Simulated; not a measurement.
**Y2Pt: what a guessed cell relaxes into**

Aim: relax a trial structure of Y2Pt and see where it ends.

Program: an electronic-structure code. Level of theory: DFT PBE, scalar-relativistic, plane waves, PAW. These are calculated values, not measurements.

### Step 1. The system as given

The structure is hexagonal, space group P6/mmm (No. 191). Conventional cell: a = 5.633 Å, b = 5.633 Å, c = 14.000 Å, α = 90.00°, β = 90.00°, γ = 120.00°. Around Y (site symmetry -6m2) lie 3 Y at 3.25 Å and 3 Pt at 3.25 Å. Pt (site symmetry 6/mmm) is surrounded by 6 Y at 3.25 Å.

Coordinates:

```xyz
3
Lattice="5.6332 0.0000 0.0000 -2.8166 4.8785 0.0000 0.0000 0.0000 14.0000" Properties=species:S:1:pos:R:3 pbc="T T F"
Y     0.0000    3.2524    7.0000
Y     2.8166    1.6262    7.0000
Pt    0.0000    0.0000    7.0000
```

A structure generator made this guess: random sheet by layer group and Wyckoff sites. Its size is a rough estimate.

Only a and b are periodic; c spans vacuum, so the box's volume, pressure and space group aren't properties of the sheet.

### Step 2. Probe: one point on a coarse mesh

Contents of input.yaml:

```yaml
crystal:
  lattice:
    - [5.633237, 0.0, 0.0]
    - [-2.816619, 4.878527, 0.0]
    - [0.0, 0.0, 14.0]
  atoms:
    - { symbol: "Y", position: [0.33333333, 0.66666667, 0.5] }
    - { symbol: "Y", position: [0.66666667, 0.33333333, 0.5] }
    - { symbol: Pt, position: [0.0, 0.0, 0.5] }
  periodic: [true, true, false]
basis:
  ecutwfc: 420
kpoints:
  mp_grid: { grid: [6, 6, 1] }
hamiltonian:
  xc: pbe
scf:
  occupations: { method: gaussian, width: 0.1 }
  lower_state_search: "off"
output:
  forces: true
  stress: true
  eigenvalues: true
```

Launch:

```sh
$ dft run input.yaml --threads 1 --pin off --max-ram 2048MiB --backend cpu --events-out ev --progress --plain --runs-dir out
```

Standard output, shortened:

```text
Warning: crystal.periodic: the lattice vector that does not repeat stood 0.000° off the slab's normal, 14.000 Å along it as the deck builds it. The run solves the slab on a vector along the normal, 23.800 Å long, with every atom where it was (on the deck's vector they left 14.00 Å outside [...]
Warning: RAYON_NUM_THREADS=1 ignored (pool sized by the plan → 1); use --threads N
[...]
Pseudopotentials: kind: paw
Pseudopotential: Y, paw, valence charge 11, recommended cutoff 420 eV (normal), Y.paw
Pseudopotential: Pt, paw, valence charge 18, recommended cutoff 420 eV (normal), Pt.paw
Functional definition: PBE
[...]
Crystal: 3 atoms, lattice volume = 654.069 Å³
Basis set: ecut = 420 eV, 12811 PW (Γ), exchange–correlation on 80×80×320 points (8 copies of the dense FFT grid, shifted against one another)
[...]
SCF iter   1: F=—  HF=-20217.754549 eV  |F-HF|=—  |Δ(HF+E_count)|=         —  Δρ=2.94e-3  dr2=1.23e-1  ethr=1.77e-3  ⟨swp⟩=10.4  Hψ=1037  notcnv=0
[...]
SCF iter   9: F=-20217.748901 eV  HF=-20217.748901 eV  |F-HF|=3.11e-8  |Δ(HF+E_count)|=   1.28e-7  Δρ=2.22e-6  dr2=6.31e-8  ethr=2.50e-10  ⟨swp⟩=10.3  Hψ=1098  notcnv=0
[...]
SCF converged after 9 iterations
Free energy (F): -20217.748901 eV
[...]
E sigma→0 (E₀):  -20217.721833 eV
Entropy (-TS):   -0.054137 eV (-18.046 meV/atom)
Fermi energy:    -3.545568 eV
[...]
--- Forces (eV/Å), atoms counted from 1 ---
  atom   1  Y     -0.00000000     0.00000000     0.00000000
  atom   2  Y      0.00000000     0.00000000     0.00000000
  atom   3  Pt     0.00000000     0.00000000     0.00000000
[...]
--- 2D stress c σ (N/m, compression-positive) ---
       -4.689584       0.000000       0.000000
        0.000000      -4.689584       0.000000
        0.000000       0.000000       0.000000
  P = ½ c Tr σ = -4.6896 N/m
--- Band table (eV; the first three rows and the last of 7) ---
[... band rows left out ...]
[...]
```

Wall time 5.5 s (1 thread of Intel Xeon 6975P-C (Granite Rapids), shared host); peak memory 0.7 GiB.

Read-out: largest force 0.00 eV/Å, gap on this mesh none (metal). A cheap, loose relaxation comes first.

[end of part 1 of 3]
